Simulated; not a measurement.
# RuCl: the cost of one run

Method: DFT PBE, scalar-relativistic, plane waves, PAW.

## (1) Starting point

It takes space group Pm-3m (No. 221, cubic). Conventional cell: a = 3.264 Å, b = 3.264 Å, c = 3.264 Å, α = 90.00°, β = 90.00°, γ = 90.00°. Ru (site symmetry m-3m) has 8 Cl at 2.83 Å in its first shell of neighbours. Around Cl (site symmetry m-3m) lie 8 Ru at 2.83 Å.

As a file:

```cif
data_structure
_symmetry_space_group_name_H-M 'P 1'
_symmetry_Int_Tables_number 1
_cell_length_a 3.2641
_cell_length_b 3.2641
_cell_length_c 3.2641
_cell_angle_alpha 90.000
_cell_angle_beta 90.000
_cell_angle_gamma 90.000
_cell_volume 34.78
loop_
_atom_site_label
_atom_site_type_symbol
_atom_site_fract_x
_atom_site_fract_y
_atom_site_fract_z
_atom_site_occupancy
Ru1 Ru 0.00000 0.00000 0.00000 1
Cl1 Cl 0.50000 0.50000 0.50000 1
```

Recipe of the guess: species swapped into a database cell of GaCo (Pm-3m, No. 221), with Cl on the Ga sites and Ru on the Co sites. The dimensions are guesses.

## (2) Probe: one point on a coarse mesh

Contents of input.yaml:

```yaml
crystal:
  lattice:
    - [3.26405462, 0.0, 0.0]
    - [0.0, 3.26405462, 0.0]
    - [0.0, 0.0, 3.26405462]
  atoms:
    - { symbol: Ru, position: [0.0, 0.0, 0.0], spin: 1.0 }
    - { symbol: Cl, position: [0.5, 0.5, 0.5] }
basis:
  ecutwfc: 420
kpoints:
  mp_grid: { grid: [6, 6, 6] }
hamiltonian:
  xc: pbe
scf:
  occupations: { method: gaussian, width: 0.1 }
  lower_state_search: "off"
output:
  forces: true
  stress: true
  eigenvalues: true
  populations: true
magnetization:
  spin_polarized: true
```

On the command line:

```console
dft run input.yaml --threads 1 --pin off --max-ram 2560MiB --backend cpu --events-out ev --progress --plain --runs-dir out
```

What time and memory should one allow on 1 thread of Intel Xeon Platinum 8259CL at 2.50GHz (Skylake/Cascade Lake), shared host?

About 5 s, with a peak of 0.32 GiB.
